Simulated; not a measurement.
# interstitial Cu in Tl: molecular dynamics, part 2 of 3

Aim: see whether the interstitial stays in its void or moves on. The start is relaxed first. Runs: 300 steps of 3 fs at constant energy, with velocities drawn for 1800 K; 300 steps of 4.5 fs under a Langevin thermostat at 1260 K. The host cell (hcp) has 12 atoms; the extra atom is the last.

DFT PBEsol, plane waves, PAW, scalar-relativistic, no spin polarisation.

### 7 Snapshots as a file

Positions (Å) and forces (eV/Å):

```xyz
13
Lattice="6.920 0.000 0.000 -5.190 8.989 0.000 0.000 0.000 5.533" Properties=species:S:1:pos:R:3:forces:R:3 pbc="T T T" time_fs=114.0 T=845 dE=1.4821
Tl   -0.392   -0.163    0.129    0.701    0.408   -0.170
Tl    0.234    1.790    2.850   -0.525    0.219   -0.488
Tl   -1.723    3.219    0.013    0.823   -0.774   -0.315
Tl   -1.818    4.726    2.978    1.351    1.401   -0.141
Tl   -3.424    5.779    0.144   -0.027    0.774   -0.519
Tl   -3.235    8.315    3.282    0.129   -0.469   -0.141
Tl    3.370   -0.046    0.442   -0.505   -0.067   -0.104
Tl    3.531    2.599    2.242   -1.405   -1.292    0.200
Tl    1.621    2.743   -0.209    0.007    0.425    0.133
Tl    2.075    5.357    2.627   -0.854   -0.089    0.514
Tl   -0.020    5.991   -0.337    0.135   -0.318    0.372
Tl   -0.062    7.586    2.536   -0.068    0.254    0.426
Cu    4.660    1.072    3.892    0.239   -0.472    0.234
13
Lattice="6.920 0.000 0.000 -5.190 8.989 0.000 0.000 0.000 5.533" Properties=species:S:1:pos:R:3:forces:R:3 pbc="T T T" time_fs=225.0 T=692 dE=1.7201
Tl   -0.493   -0.078    0.086    0.226   -0.240   -0.137
Tl    0.134    1.673    2.770   -0.518    0.075   -0.394
Tl   -1.340    2.894   -0.169   -0.977    0.376    0.255
Tl   -1.476    4.956    2.979   -0.968   -1.223   -0.664
Tl   -3.358    5.965    0.059    0.073   -0.224    0.100
Tl   -3.051    8.365    3.521   -0.651   -0.512   -0.426
Tl    3.175   -0.076    0.696   -0.324   -0.232    0.203
Tl    3.199    2.583    2.081    0.846    0.521    1.080
Tl    1.579    2.729   -0.253    0.373    0.469   -0.636
Tl    2.034    5.590    2.719    0.521   -0.504   -0.062
Tl    0.126    5.869   -0.309    0.346   -0.005    0.984
Tl   -0.207    7.444    2.454    0.531    1.228    0.091
Cu    4.131    1.019    4.093    0.523    0.272   -0.394
13
Lattice="6.920 0.000 0.000 -5.190 8.989 0.000 0.000 0.000 5.533" Properties=species:S:1:pos:R:3:forces:R:3 pbc="T T T" time_fs=336.0 T=1060 dE=1.1476
Tl   -0.428   -0.118   -0.063    0.083   -0.317   -0.341
Tl   -0.229    1.619    2.490    0.506    0.202    0.273
Tl   -1.384    2.774   -0.200   -0.509    0.768   -0.009
Tl   -1.464    4.755    2.641    0.333    0.290    0.248
Tl   -3.241    6.022    0.017    0.277   -0.857    0.416
Tl   -3.136    8.192    3.593   -0.075    0.410   -0.139
Tl    2.781   -0.119    0.905    0.090    0.812   -0.618
Tl    3.143    2.776    2.332    0.092   -0.661   -0.348
Tl    1.759    2.955   -0.543    0.121   -0.231    0.259
Tl    2.142    5.573    2.820   -0.364    0.060    0.019
Tl    0.412    5.728    0.154   -0.390    0.088   -0.384
Tl   -0.088    7.798    2.526    0.195   -0.528    0.488
Cu    4.311    0.883    3.970   -0.359   -0.036    0.134
13
Lattice="6.920 0.000 0.000 -5.190 8.989 0.000 0.000 0.000 5.533" Properties=species:S:1:pos:R:3:forces:R:3 pbc="T T T" time_fs=450.0 T=698 dE=1.7099
Tl   -0.389   -0.311   -0.291   -0.571    0.534    1.074
Tl   -0.360    1.679    2.298    0.344    0.040    0.117
Tl   -1.754    3.008   -0.257    0.612   -0.561   -0.439
Tl   -1.331    4.641    2.449    0.160    0.381    1.070
Tl   -2.990    5.722    0.157   -0.203    0.823   -0.145
Tl   -3.244    8.149    3.539    0.773   -0.250   -0.406
Tl    2.431    0.234    0.812    0.326   -0.252    0.016
Tl    3.230    2.657    2.366   -0.026   -0.161   -0.537
Tl    1.957    3.093   -0.628   -0.822   -0.267    0.605
Tl    2.127    5.570    2.957    0.221   -0.213    0.230
Tl    0.517    5.640    0.416   -0.049    0.340   -0.887
Tl    0.167    7.879    2.780   -0.974   -0.173   -0.699
Cu    4.003    0.869    4.213    0.209   -0.240   -0.001
13
Lattice="6.920 0.000 0.000 -5.190 8.989 0.000 0.000 0.000 5.533" Properties=species:S:1:pos:R:3:forces:R:3 pbc="T T T" time_fs=564.0 T=1000 dE=1.2406
Tl   -0.628   -0.257   -0.100   -0.273    0.152   -0.322
Tl   -0.261    1.782    2.216    0.143   -0.010    0.387
Tl   -1.819    2.985   -0.524    0.295   -0.238    0.523
Tl   -1.076    4.768    2.761    0.013    0.271   -0.141
Tl   -2.823    5.797    0.279   -0.208    0.452    0.117
Tl   -3.015    8.016    3.308   -0.314   -0.141    0.400
Tl    2.157    0.337    0.703    0.395   -0.845   -0.537
Tl    3.403    2.467    2.204    0.176    0.495    0.540
Tl    1.706    3.097   -0.395   -0.077   -0.226   -0.420
Tl    2.185    5.485    3.172    0.230   -0.083   -0.483
Tl    0.534    5.734    0.246   -0.301    0.244    0.162
Tl   -0.011    7.784    2.708    0.042    0.175   -0.115
Cu    4.034    0.758    4.266   -0.120   -0.246   -0.113
13
Lattice="6.920 0.000 0.000 -5.190 8.989 0.000 0.000 0.000 5.533" Properties=species:S:1:pos:R:3:forces:R:3 pbc="T T T" time_fs=675.0 T=649 dE=1.7854
Tl   -0.991   -0.077    0.028    0.348    0.176   -0.529
Tl   -0.048    1.862    2.335    0.308   -0.183    0.157
Tl   -1.695    2.784   -0.550   -0.461    0.630    0.654
Tl   -0.849    5.000    3.074   -0.453   -0.625   -0.431
Tl   -2.811    6.128    0.439   -0.089   -1.209    0.019
Tl   -2.985    7.818    3.239   -0.597    0.320   -0.110
Tl    2.031   -0.019    0.427    0.390    1.048    0.192
Tl    3.605    2.569    2.304   -0.499    0.134   -0.615
Tl    1.396    2.996   -0.361    0.692   -0.045    0.009
Tl    2.386    5.297    3.158   -0.065   -0.203   -0.247
Tl    0.446    5.945    0.104    0.250   -0.423    0.219
Tl   -0.135    7.731    2.474    0.631    0.429    0.593
Cu    4.039    0.633    3.972   -0.456   -0.050    0.088
13
Lattice="6.920 0.000 0.000 -5.190 8.989 0.000 0.000 0.000 5.533" Properties=species:S:1:pos:R:3:forces:R:3 pbc="T T T" time_fs=786.0 T=836 dE=1.4956
Tl   -1.220    0.133   -0.144    0.194   -0.361   -0.144
Tl    0.291    1.850    2.551   -0.326   -0.298   -0.222
Tl   -1.815    2.903   -0.267   -0.058    0.712   -0.585
Tl   -0.838    4.970    3.133   -0.207   -0.290   -0.359
Tl   -2.849    5.932    0.576    0.078   -0.162   -0.704
Tl   -3.294    7.748    3.124   -0.042    0.311   -0.017
Tl    2.118    0.042    0.298   -0.095   -0.262    0.816
Tl    3.612    2.658    2.147    0.206   -0.813    0.095
Tl    1.437    2.878   -0.346    0.303    0.542    0.018
Tl    2.518    5.059    3.029   -0.797    0.448    0.617
Tl    0.468    5.968    0.093    0.362   -0.149    0.232
Tl    0.090    7.847    2.517    0.011    0.337    0.409
Cu    3.498    0.778    3.835    0.371   -0.014   -0.154
13
Lattice="6.920 0.000 0.000 -5.190 8.989 0.000 0.000 0.000 5.533" Properties=species:S:1:pos:R:3:forces:R:3 pbc="T T T" time_fs=900.0 T=570 dE=1.9093
Tl   -1.313    0.264   -0.290    0.273    0.284    1.371
Tl    0.474    1.714    2.668   -0.421    0.424   -0.194
Tl   -1.906    3.270   -0.320    0.805   -1.514   -0.487
Tl   -0.945    4.769    2.962    0.232    0.461   -0.656
Tl   -2.909    5.680    0.437   -0.490    1.697    0.201
Tl   -3.624    7.788    2.996    0.387   -0.624    0.617
Tl    2.200    0.092    0.492   -0.032   -0.504   -0.235
Tl    3.672    2.435    2.047    0.263   -0.235    0.793
Tl    1.665    3.009   -0.320   -0.294   -0.244    0.190
Tl    2.294    4.997    3.136    0.101    0.237   -0.391
Tl    0.671    5.907    0.195   -0.275    0.506    0.283
Tl    0.294    8.117    2.710   -0.711   -0.671   -1.179
Cu    3.326    0.609    3.834    0.163    0.183   -0.313
```

Reading of run 1. The temperature starts at 1800 K and averages 728 K in the second half, where it ranges from 527 to 1012 K. About half is expected from a start at a minimum: kinetic energy passes into potential energy until both shares match. The total energy strays from its start by at most 0.07 meV/atom, under 0.1 % of the mean kinetic energy, so a step of 3 fs is short enough over this time. The atom that moves most swings out by 1.91 Å (the median distance to the nearest neighbour, bonds to H left out, is 2.66 Å), and none ends a neighbour distance from its start. The interstitial Cu13 strays up to 1.96 Å from where this run began and ends 1.96 Å from it (the host's drift taken out).

### 8 Run 2

300 steps of 4.5 fs under a Langevin thermostat at 1260 K, starting from the last frame of an earlier run, with new velocities.

The input, input.yaml:

```yaml
crystal:
  lattice:
    - [6.92, 0.0, 0.0]
    - [-5.19, 8.989344, 0.0]
    - [0.0, 0.0, 5.53254]
  atoms:
    - { symbol: Tl, position: [-0.16777086, 0.02930945, -0.05246159] }
    - { symbol: Tl, position: [0.21143749, 0.19061568, 0.48228336] }
    - { symbol: Tl, position: [-0.00267062, 0.36375463, -0.05776441] }
    - { symbol: Tl, position: [0.26133335, 0.53049818, 0.53530602] }
    - { symbol: Tl, position: [0.05348369, 0.63184998, 0.07895627] }
    - { symbol: Tl, position: [0.1260658, 0.86636021, 0.54154514] }
    - { symbol: Tl, position: [0.32559119, 0.0102672, 0.08901513] }
    - { symbol: Tl, position: [0.73380388, 0.27090753, 0.37003145] }
    - { symbol: Tl, position: [0.49166355, 0.33475084, -0.05775669] }
    - { symbol: Tl, position: [0.74843731, 0.55584482, 0.56677052] }
    - { symbol: Tl, position: [0.58977701, 0.65706563, 0.03527524] }
    - { symbol: Tl, position: [0.71963976, 0.90297744, 0.48988145] }
    - { symbol: Cu, position: [0.53139792, 0.06774819, 0.69292247] }
basis:
  ecutwfc: 420.0
kpoints:
  mp_grid: { grid: [2, 2, 3] }
hamiltonian:
  xc: pbesol
scf:
  occupations: { method: fermi_dirac, width: 0.05 }
  lower_state_search: "off"
md:
  timestep: 4.5
  n_steps: 300
  ensemble: nvt_langevin
  temperature: 1260.0
  initial_velocities: maxwell_boltzmann
  seed: 314450
  friction: 0.05
```

On the command line:

```sh
$ dft run input.yaml --threads 2 --pin off --max-ram 5120MiB --backend cpu --events-out ev --progress --plain --runs-dir out
```

The log of the run (excerpt; [...] marks lines left out):

```text
Warning: md: disabling space-group detection — thermal motion breaks the input geometry's symmetry, so no spatial operation reduces the k-mesh or symmetrises the density; time reversal is kept, so that k and −k are solved as one point where they differ and the mesh holds both, and exact [...]
Warning: RAYON_NUM_THREADS=2 ignored (pool sized by the plan → 2); use --threads N
[...]
Pseudopotentials: kind: paw
Pseudopotential: Tl, paw, valence charge 13, recommended cutoff 420 eV (normal), Tl.paw
Pseudopotential: Cu, paw, valence charge 19, recommended cutoff 420 eV (normal), Cu.paw
[...]
md step     9: t =    40.50 fs  T =  1159.0 K  F+E_penalty+E_count = -142133.93047501 eV  E_kin = 1.947584 eV  (6 SCF iters)
[...]
md step    18: t =    81.00 fs  T =   762.2 K  F+E_penalty+E_count = -142134.05200865 eV  E_kin = 1.280815 eV  (6 SCF iters)
[...]
md step    27: t =   121.50 fs  T =  1138.4 K  F+E_penalty+E_count = -142134.09523360 eV  E_kin = 1.912893 eV  (7 SCF iters)
[...]
md step    36: t =   162.00 fs  T =  1109.1 K  F+E_penalty+E_count = -142133.95570606 eV  E_kin = 1.863670 eV  (7 SCF iters)
md step    37: t =   166.50 fs  T =  1170.9 K  F+E_penalty+E_count = -142133.90180568 eV  E_kin = 1.967510 eV  (6 SCF iters)
```

### 9 The output, continued: dynamics from the last frame of the run before

Output, continued (excerpt; [...] marks lines left out):

```text
md step    38: t =   171.00 fs  T =  1145.2 K  F+E_penalty+E_count = -142133.83246334 eV  E_kin = 1.924408 eV  (7 SCF iters)
[...]
md step    61: t =   274.50 fs  T =  1645.7 K  F+E_penalty+E_count = -142133.73138721 eV  E_kin = 2.765456 eV  (6 SCF iters)
[...]
md step    84: t =   378.00 fs  T =  1005.9 K  F+E_penalty+E_count = -142133.43678657 eV  E_kin = 1.690261 eV  (6 SCF iters)
[...]
  atom   3  Tl     1.84358429     0.10124140    -0.92518766
  atom   4  Tl     0.46919587    -0.06743693    -0.03386508
  atom   5  Tl    -0.13905804     0.98997243     0.00989021
  atom   6  Tl     0.88106446     0.04352329     0.45621564
  atom   7  Tl    -0.26501939    -1.05025806    -0.44633864
  atom   8  Tl     0.32402278     0.68548530     1.32234142
[...]
--- MD trajectory: 300 steps, t = 0.0 → 1350.0 fs ---
  final state: T = 1410.7 K   F+E_penalty+E_count = -142133.29486816 eV   E_kin = 2.370560 eV
```

Wall time 26 min (2 threads of Intel Xeon 6975P-C (Granite Rapids), shared host); peak memory 1.1 GiB.

### 10 What the atoms did

The trajectory, every 12 steps (energies from step 0); msd is the mean square displacement from the start, the centre of mass held:

```
time (fs)  T (K)  potential energy change (meV/atom)  msd Tl (Å²)  msd Cu (Å²)
      0.0   1163                                 0.0        0.000        0.000
     54.0   1150                               -27.1        0.023        0.044
    108.0   1361                               -38.8        0.046        0.052
    162.0   1109                               -21.0        0.058        0.054
    216.0   1451                                 2.1        0.069        0.060
    270.0   1068                                -4.0        0.074        0.038
    324.0   1569                                -8.4        0.105        0.060
    378.0   1006                                18.9        0.146        0.196
    432.0   1176                                34.0        0.163        0.416
    486.0   1221                                20.4        0.174        0.384
    540.0   1565                                12.7        0.155        0.436
    594.0   1285                                31.2        0.154        0.398
    648.0   1639                                12.0        0.154        0.051
    702.0   1631                                18.8        0.150        0.129
    756.0   1402                                 6.3        0.137        0.067
    810.0   1546                                55.1        0.148        0.098
    864.0    876                                49.9        0.151        0.192
    918.0   1162                                 3.6        0.147        0.168
    972.0   1466                               -10.7        0.158        0.187
   1026.0    783                                 8.6        0.185        0.070
   1080.0   1463                                -3.9        0.187        0.168
   1134.0   1293                                -8.9        0.201        0.236
   1188.0   1354                                -4.4        0.192        0.107
   1242.0    887                                -1.9        0.201        0.061
   1296.0   1063                                11.6        0.225        0.142
   1350.0   1411                                29.8        0.281        0.138
```

time (fs), T (K) and a bar:
```
      0.0       1163 ##############
     58.5        888 #####
    117.0        843 ####
    175.5       1236 #################
    234.0       1421 #######################
    292.5       1351 #####################
    351.0       1437 #######################
    409.5        743 #
    468.0       1206 ################
    526.5       1639 ##############################
    585.0       1117 #############
    643.5       1180 ###############
    706.5       1191 ###############
    765.0       1211 ################
    823.5       1280 ##################
    882.0       1299 ###################
    940.5       1494 #########################
    999.0       1284 ##################
   1057.5       1500 #########################
   1116.0        722 
   1174.5       1497 #########################
   1233.0        973 ########
   1291.5       1225 ################
   1350.0       1411 #######################
```

Pair distribution over the second half of the run:

```
r (Å)  g Tl–Tl  g Tl–Cu
 0.68     0.00     0.00
 0.84     0.00     0.00
 1.00     0.00     0.00
 1.16     0.00     0.00
 1.32     0.00     0.00
 1.48     0.00     0.00
 1.64     0.00     0.00
 1.80     0.00     0.00
 1.96     0.00     0.00
 2.12     0.00     0.00
 2.28     0.00     0.10
 2.44     0.00     2.57
 2.60     0.11     3.92
```

(Continued in part 3 of 3.)
